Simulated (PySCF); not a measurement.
# C5H7BO3: runs on many settings, part 2 of 2

PySCF 2.14.0. Atoms count from 0. The steps go on from the part before.

## Step 5: NMR shieldings: mPW1PW91/pcSseg-1

Job settings and geometry (Å):

```
{"job": {"kind": "nmr", "xc": "mPW1PW91", "basis": "pcSseg-1", "pop": true, "scf": {"level_shift": 0.9, "max_cycle": 56}}, "charge": 0, "multiplicity": 1}
C     -0.608877    -2.093075     0.154558
O     -1.164469    -0.806777     0.045663
B     -0.448776     0.339440    -0.034658
C      1.094765     0.367081    -0.002556
C      2.304514     0.336873     0.022383
C      3.731590     0.314562     0.046702
O      4.411222    -0.275349     0.844873
O     -1.073121     1.527872    -0.150457
C     -2.478314     1.643189    -0.174050
H      0.448103    -2.055976     0.428663
H     -1.166613    -2.638913     0.918062
H     -0.713610    -2.612064    -0.801915
H      4.177815     0.911431    -0.775620
H     -2.928838     0.849178    -0.772987
H     -2.875387     1.584433     0.842319
H     -2.717603     2.617040    -0.602392
```

Method: GIAO mPW1PW91/pcSseg-1 NMR shielding, non-relativistic, gas phase.

The log of the run:

```text
final grid: 138480 points
cycle   1  E = -444.6120454592  dE =  1.738e+00  |g| = 1.446e+00  |ddm| = 3.593e+00
cycle   2  E = -445.0383270439  dE = -4.263e-01  |g| = 6.326e-01  |ddm| = 1.145e+00
cycle   3  E = -445.0990106523  dE = -6.068e-02  |g| = 2.584e-01  |ddm| = 4.829e-01
cycle   4  E = -445.1132336646  dE = -1.422e-02  |g| = 1.072e-01  |ddm| = 2.684e-01
cycle   5  E = -445.1167043974  dE = -3.471e-03  |g| = 4.523e-02  |ddm| = 1.421e-01
cycle   6  E = -445.1176801030  dE = -9.757e-04  |g| = 2.625e-02  |ddm| = 8.224e-02
cycle   7  E = -445.1180636624  dE = -3.836e-04  |g| = 1.653e-02  |ddm| = 5.183e-02
cycle   8  E = -445.1182320833  dE = -1.684e-04  |g| = 1.085e-02  |ddm| = 3.438e-02
cycle   9  E = -445.1183111968  dE = -7.911e-05  |g| = 7.862e-03  |ddm| = 2.255e-02
cycle  10  E = -445.1183510226  dE = -3.983e-05  |g| = 5.914e-03  |ddm| = 1.441e-02
cycle  11  E = -445.1183716846  dE = -2.066e-05  |g| = 4.628e-03  |ddm| = 9.544e-03
cycle  12  E = -445.1183833093  dE = -1.162e-05  |g| = 3.438e-03  |ddm| = 6.146e-03
cycle  13  E = -445.1183893136  dE = -6.004e-06  |g| = 2.874e-03  |ddm| = 4.122e-03
cycle  14  E = -445.1183929423  dE = -3.629e-06  |g| = 2.231e-03  |ddm| = 2.816e-03
cycle  15  E = -445.1183950058  dE = -2.064e-06  |g| = 1.753e-03  |ddm| = 1.918e-03
cycle  16  E = -445.1183961930  dE = -1.187e-06  |g| = 1.394e-03  |ddm| = 1.336e-03
cycle  17  E = -445.1183969067  dE = -7.136e-07  |g| = 1.088e-03  |ddm| = 9.525e-04
cycle  18  E = -445.1183973244  dE = -4.177e-07  |g| = 8.490e-04  |ddm| = 6.866e-04
cycle  19  E = -445.1183975696  dE = -2.452e-07  |g| = 6.764e-04  |ddm| = 5.077e-04
cycle  20  E = -445.1183977191  dE = -1.495e-07  |g| = 5.313e-04  |ddm| = 3.770e-04
cycle  21  E = -445.1183978083  dE = -8.917e-08  |g| = 4.176e-04  |ddm| = 2.882e-04
cycle  22  E = -445.1183978620  dE = -5.370e-08  |g| = 3.313e-04  |ddm| = 2.173e-04
cycle  23  E = -445.1183978950  dE = -3.301e-08  |g| = 2.603e-04  |ddm| = 1.649e-04
cycle  24  E = -445.1183979149  dE = -1.994e-08  |g| = 2.058e-04  |ddm| = 1.277e-04
cycle  25  E = -445.1183979271  dE = -1.218e-08  |g| = 1.620e-04  |ddm| = 9.741e-05
cycle  26  E = -445.1183979346  dE = -7.463e-09  |g| = 1.278e-04  |ddm| = 7.498e-05
cycle  27  E = -445.1183979392  dE = -4.565e-09  |g| = 1.003e-04  |ddm| = 5.799e-05
cycle  28  E = -445.1183979420  dE = -2.796e-09  |g| = 7.909e-05  |ddm| = 4.495e-05
cycle  29  E = -445.1183979437  dE = -1.727e-09  |g| = 6.250e-05  |ddm| = 3.489e-05
cycle  30  E = -445.1183979447  dE = -1.061e-09  |g| = 4.971e-05  |ddm| = 2.750e-05
cycle  31  E = -445.1183979454  dE = -6.632e-10  |g| = 3.952e-05  |ddm| = 2.156e-05
cycle  32  E = -445.1183979458  dE = -4.237e-10  |g| = 3.085e-05  |ddm| = 1.720e-05
level shift removed, Fock matrix diagonalised once more
converged SCF energy = -445.1183979458

GIAO shielding tensors (ppm)
atom      isotropic    diamagn.    paramagn.     s11        s22        s33       span
  0 C      128.900     245.027    -116.127    101.926    103.619    181.155     79.229
  1 O      218.156     396.573    -178.417     38.716    267.542    348.211    309.495
  2 B       81.242     199.834    -118.593     63.644     87.219     92.863     29.219
  3 C       83.046     258.525    -175.479     12.687     27.532    208.919    196.232
  4 C       82.779     269.000    -186.221    -12.292     -0.803    261.430    273.721
  5 C        4.625     248.831    -244.206    -89.831      1.418    102.287    192.119
  6 O     -415.926     398.115    -814.042  -1135.848   -515.996    404.065   1539.913
  7 O      221.977     396.365    -174.388     81.767    242.584    341.580    259.812
  8 C      131.854     242.245    -110.391    103.439    111.587    180.536     77.096
  9 H       27.327      30.980      -3.653     23.172     27.900     30.908      7.736
 10 H       27.724      28.689      -0.964     23.697     25.744     33.731     10.034
 11 H       27.805      29.193      -1.388     24.012     25.583     33.820      9.807
 12 H       22.257      26.418      -4.161     19.652     21.124     25.995      6.343
 13 H       27.597      29.047      -1.450     23.516     26.623     32.652      9.137
 14 H       28.003      28.307      -0.304     24.253     25.724     34.032      9.778
 15 H       27.921      27.206       0.715     23.719     26.178     33.865     10.146
```

Wall time 47 s (1 thread of Arm Neoverse V1, shared host); peak memory 0.84 GiB.

Despite a large level shift, the SCF converged in 32 cycles.

This run: δ C5 181.4, C4 103.3, C3 103.0, C0 55.7, H12 9.51, H9 4.04 ppm (means over like atoms).

## Step 6: Ultraviolet spectrum: B97-D/def2-SVPD

Settings changed since step 5:

```diff
@@ -1,2 +1,2 @@
-{"job": {"kind": "nmr", "xc": "mPW1PW91", "basis": "pcSseg-1", "pop": true, "scf": {"level_shift": 0.9, "max_cycle": 56}}, "charge": 0, "multiplicity": 1}
+{"job": {"kind": "uv", "xc": "B97-D", "basis": "def2-SVPD", "nstates": 25, "ntriplets": 2, "tda": false}, "charge": 0, "multiplicity": 1}
 C     -0.608877    -2.093075     0.154558
```

With the program's defaults for keys left out, this is: TDDFT B97-D/def2-SVPD, vertical, gas phase, core orbitals frozen in the response.

The log of the run:

```text
coarse grid: 14120 points
cycle   1  E = -444.3069595463  dE =  1.206e+00  |g| = 1.173e+00  |ddm| = 1.193e+01
cycle   2  E = -442.7442713066  dE =  1.563e+00  |g| = 2.899e+00  |ddm| = 7.548e+00
cycle   3  E = -444.5177913468  dE = -1.774e+00  |g| = 5.117e-01  |ddm| = 6.778e+00
cycle   4  E = -444.5695988847  dE = -5.181e-02  |g| = 2.587e-01  |ddm| = 1.048e+00
cycle   5  E = -444.5782818412  dE = -8.683e-03  |g| = 1.569e-01  |ddm| = 5.827e-01
cycle   6  E = -444.5840627915  dE = -5.781e-03  |g| = 5.629e-02  |ddm| = 2.820e-01
cycle   7  E = -444.5848293875  dE = -7.666e-04  |g| = 1.433e-02  |ddm| = 8.865e-02
cycle   8  E = -444.5848770178  dE = -4.763e-05  |g| = 3.403e-03  |ddm| = 3.638e-02
cycle   9  E = -444.5848799950  dE = -2.977e-06  |g| = 8.696e-04  |ddm| = 8.364e-03
final grid: 138480 points
cycle  10  E = -444.6799706812  dE = -8.987e-05  |g| = 8.925e-03  |ddm| = 4.288e-01
cycle  11  E = -444.6799482576  dE =  2.242e-05  |g| = 1.363e-02  |ddm| = 3.942e-02
cycle  12  E = -444.6799862962  dE = -3.804e-05  |g| = 3.422e-03  |ddm| = 2.159e-02
cycle  13  E = -444.6799886833  dE = -2.387e-06  |g| = 1.179e-03  |ddm| = 5.699e-03
cycle  14  E = -444.6799890321  dE = -3.487e-07  |g| = 3.661e-04  |ddm| = 2.291e-03
cycle  15  E = -444.6799890629  dE = -3.087e-08  |g| = 1.328e-04  |ddm| = 7.481e-04
cycle  16  E = -444.6799890660  dE = -3.009e-09  |g| = 6.276e-05  |ddm| = 2.096e-04
cycle  17  E = -444.6799890667  dE = -7.614e-10  |g| = 1.874e-05  |ddm| = 1.029e-04
converged SCF energy = -444.6799890667

Static polarisability (au): isotropic 91.473, principal 61.933 81.055 131.432

Singlet excitations
state   eV       nm        f      main configurations
  1   3.4136    363.2   0.00022   H->L 1.00
  2   4.1193    301.0   0.01304   H-1->L 0.97
  3   4.2738    290.1   0.00318   H-2->L 0.98
  4   4.8041    258.1   0.00499   H-4->L 0.95
  5   5.0183    247.1   0.07396   H-5->L 0.44, H-3->L 0.33, H->L+1 0.12
  6   5.0612    245.0   0.03345   H-5->L 0.53, H->L+1 0.21, H-3->L 0.18
  7   5.1671    239.9   0.05471   H->L+1 0.66, H-3->L 0.20
  8   5.6746    218.5   0.00236   H-6->L 0.81
  9   6.1733    200.8   0.06741   H-1->L+1 0.84, H-2->L+1 0.11
 10   6.1784    200.7   0.00079   H->L+2 1.00
 11   6.2963    196.9   0.00275   H-3->L+1 0.90
 12   6.6567    186.3   0.00802   H-4->L+1 0.97
 13   6.7912    182.6   0.05743   H->L+3 0.87
 14   6.8851    180.1   0.08807   H-5->L+1 0.79, H-2->L+1 0.10
 15   6.9240    179.1   0.16096   H->L+4 0.54, H-2->L+1 0.16, H-5->L+1 0.13
 16   6.9573    178.2   0.22421   H->L+4 0.42, H-2->L+1 0.22, H->L+3 0.08
 17   6.9648    178.0   0.00399   H-1->L+2 0.99
 18   7.1655    173.0   0.01640   H-2->L+2 0.99
 19   7.2722    170.5   0.01081   H->L+5 0.78, H-3->L+2 0.22
 20   7.2861    170.2   0.01503   H-3->L+2 0.78, H->L+5 0.21
 21   7.4508    166.4   0.00947   H->L+6 0.98
 22   7.4903    165.5   0.00666   H-8->L 0.93
 23   7.5367    164.5   0.00192   H-6->L+1 0.72, H-1->L+3 0.10
 24   7.6363    162.4   0.00724   H-1->L+3 0.73, H-1->L+4 0.15
 25   7.7284    160.4   0.00199   H-9->L 0.89

Triplet excitations (Tamm-Dancoff, eV): 2.9305 3.7138
```

Wall time 78 s (1 thread of Arm Neoverse V1, shared host); peak memory 0.75 GiB.

The orbitals next to the gap, with their largest atomic shares:

```
orbital     eV                      atoms
 HOMO−3  -7.50  C4 33 %, C3 32 %, O6 14 %
 HOMO−2  -7.38  C3 32 %, C4 31 %, O1 16 %
 HOMO−1  -7.19   O7 39 %, O1 17 %, C8 8 %
   HOMO  -6.40  O6 69 %, C5 15 %, H12 8 %
   LUMO  -3.17  O6 27 %, C5 26 %, C3 20 %
 LUMO+1  -1.35  C4 25 %, C3 24 %, B2 15 %
 LUMO+2  -0.22  B2 38 %, C8 10 %, C0 10 %
```

With each of the 25 states as a Gaussian band of 0.4 eV half-width at 1/e, the curve within the window shown has maxima at 244 nm (ε 6,500), 178 nm (ε 23,000) L/(mol cm). Beyond the last state computed it falls off for lack of states. The curve at chosen wavelengths:

(nm, ε (L/mol/cm)): (154, 317), (165, 4998), (177, 22269), (188, 12143), (200, 3812), (211, 1828), (223, 2049), (234, 5001), (246, 6473), (257, 4525), (268, 2177), (280, 988), (291, 744), (303, 654), (314, 506), (326, 313), (337, 173), (348, 87), (360, 40), (371, 21), (383, 11), (394, 7), (406, 4), (417, 3), (429, 2), (440, 1)

Ground-state properties from the same run:

```
           property  computed
  dipole moment (D)      3.46
polarisability (Å³)     13.55
 HOMO–LUMO gap (eV)      3.23
      −ε(HOMO) (eV)      6.40
```

## Step 7: Side by side: NMR shifts

Shifts (ppm) of some atoms, chosen among heavy atoms and hydrogens apart, means over like atoms, with basis size and wall time:

```
              run     C5     C4     C3   H12    H9     O6     O1  functions  time
     KT2/pcSseg-1  166.5   98.0   92.7  9.44  4.11  685.7  123.6        188  49 s
mPW1PW91/pcSseg-1  181.4  103.3  103.0  9.51  4.04  750.8  114.8        188  47 s
```

## Step 8: Summary of results

This closing draws on all 2 parts.

| quantity | value |
| --- | --- |
| 13C shifts against TMS (KT2/pcSseg-1, means over atoms taken as alike) | 166.5, 98.0, 92.7, 56.1 ppm |
| 1H shifts against TMS (KT2/pcSseg-1, means over atoms taken as alike) | 9.44, 4.11 ppm |
| 17O shifts against H2O (KT2/pcSseg-1, means over atoms taken as alike) | 685.7, 123.6 ppm |
| 11B shifts against BF3·OEt2 (KT2/pcSseg-1) | 15.5 ppm |
| largest coupling of the table (OPBE/MINI) | 1J(C,H) C5–H12, 92.5 Hz |
| lowest singlet (B97-D/def2-SVPD) | 3.41 eV (363 nm), f = 0.000 |
| brightest single state of those computed | state 16, 6.96 eV, f = 0.224 |
| lowest triplet | 2.93 eV |
| range of the shift of O6 | 685.7 to 750.8 ppm |
| property runs in this session | 5, of which 1 failed and 1 gave unsound results |

In words: Single values in the summary come from the first run of each kind that ended normally (KT2/pcSseg-1; OPBE/MINI; B97-D/def2-SVPD), which need not be the best level. A minimal basis gives no usable values, so read them as a test of settings alone. H12 (hydrogen on an aldehyde carbonyl carbon) lies farthest downfield among hydrogen, at 9.44 ppm; the C=O anisotropy and electron withdrawal place aldehyde protons far downfield. At KT2/pcSseg-1: The widest tensor belongs to O6: span 1385 ppm, with a paramagnetic part of -752 ppm. In the run at OPBE/MINI, the largest coupling of the table is C5–H12, 92.5 Hz, of which the Fermi-contact term gives 91.2 Hz. Couplings across rotatable bonds belong to this one conformer; where others are populated, the observed values are averages. The first singlet state (HOMO→LUMO 1.00) lies at 3.41 eV and is dark; of the 25 states computed, the strongest absorption comes from state 16 at 6.96 eV. The lowest triplet lies 0.48 eV below the lowest singlet (triplets in Tamm-Dancoff, singlets in full TDDFT). States above −ε(HOMO) lie where TDDFT describes them poorly and they hang on the basis; the brightest is among them. Across the 2 runs the shift of O6 moves most, between 685.7 (KT2/pcSseg-1) and 750.8 ppm (mPW1PW91/pcSseg-1). Couplings from bases without tight functions are rough.
